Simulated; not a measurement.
Debugging a rigid scan of one bond length of CH6Se2Si, SMILES C[Se][Se][SiH3] (the DFT code, driven from Python).

The script, `ch6se2si_scan.py`:
```python
'''Stretching a bond of CH6Se2Si, the rest held rigid.'''

from dataclasses import dataclass

import dft as az
import numpy as np


@dataclass(frozen=True)
class Options:
    basis_set: str = 'def2-SVPX'
    functional: str = 'CAM-B3LYP'


cfg = Options()

geometry_ang = [
    ('C', (-0.6856, 1.7061, 0.4941)),
    ('Se', (-1.4366, 0.0367, 1.0873)),
    ('Se', (-1.1796, -0.9107, -1.0907)),
    ('Si', (1.0, -1.661, -0.5055)),
    ('H', (0.3111, 1.6202, 0.1083)),
    ('H', (-1.3652, 2.158, -0.3437)),
    ('H', (-0.7214, 2.4733, 1.3298)),
    ('H', (1.5488, -2.3864, -1.6422)),
    ('H', (1.7956, -0.5177, -0.1141)),
    ('H', (0.816, -2.5697, 0.6797)),
]
geometry = az.Crystal.molecule()
for symbol, xyz in geometry_ang:
    geometry = geometry.atom(symbol, xyz)

symbols = [site.symbol for site in geometry.cartesian_sites]
start = np.array([site.position_ang for site in geometry.cartesian_sites])
axis = (start[6] - start[0]) / np.linalg.norm(start[6] - start[0])
moving = [6]
lengths, energies = [0.96, 1.04, 1.14, 1.25, 1.42, 1.7, 2.04, 2.5], []
for length in lengths:
    xyz = start.copy()
    xyz[moving] += (length - np.linalg.norm(start[6] - start[0])) * axis
    point = az.Crystal.molecule()
    for symbol, place in zip(symbols, xyz):
        point = point.atom(symbol, place.tolist())
    calc = (
        point.calculation()
        .basis(gaussian=cfg.basis_set)
        .functional(cfg.functional)
    )
    summary = calc.run(threads=1, backend='cpu').report
    energies.append(summary['free_energy_ev'])
    print(f'r = {length:6.3f} A  E = {energies[-1]:.5f} eV  <S^2> = {abs(summary["mean_field"]["state"]["spin_squared"]):.3f}')

print('energy above the lowest point (eV):', [round(e - min(energies), 3) for e in energies])
```

Running `python ch6se2si_scan.py` prints:
```text
Traceback (most recent call last):
  File "ch6se2si_scan.py", line 49, in <module>
    summary = calc.run(threads=1, backend='cpu').report
              ~~~~~~~~^^^^^^^^^^^^^^^^^^^^^^^^^^
  ...
dft.GaussianBasisError: pseudopotentials/gaussian/def2-svpx.bse can't be read: No such file or directory (os error 2)
```
(Library frames cut from the traceback.)

Why does it end like this?

The fault: the library has no basis set of that name. The correction:

```diff
--- before
+++ after
@@ -10,3 +10,3 @@
 class Options:
-    basis_set: str = 'def2-SVPX'
+    basis_set: str = 'def2-SVP'
     functional: str = 'CAM-B3LYP'
```

With that change:

```console
$ python ch6se2si_scan.py
r =  0.960 A  E = -139698.48431 eV  <S^2> = 0.000
r =  1.040 A  E = -139698.85504 eV  <S^2> = 0.000
r =  1.140 A  E = -139698.90150 eV  <S^2> = 0.000
r =  1.250 A  E = -139698.64285 eV  <S^2> = 0.000
r =  1.420 A  E = -139697.94766 eV  <S^2> = 0.000
r =  1.700 A  E = -139696.62075 eV  <S^2> = 0.000
r =  2.040 A  E = -139695.18334 eV  <S^2> = 0.000
r =  2.500 A  E = -139693.72642 eV  <S^2> = 0.000
energy above the lowest point (eV): [0.417, 0.046, 0.0, 0.259, 0.954, 2.281, 3.718, 5.175]
```

What to keep in mind:
- Total energies depend on the basis set; only differences at equal settings carry meaning.
- The rest of the molecule is held rigid at a force-field or estimated start geometry, and the basis set is modest; single-reference methods fail as a bond breaks.
- The orbitals are restricted, so S² is zero by construction.
- Toward dissociation an unrestricted state can lie under the restricted one, by tenths of an eV for polar bonds under a functional and by 1 to 2 eV or more for others.
- Run time: 69 s on 1 thread of Arm Neoverse V2 (shared host), peak memory 0.47 GiB.
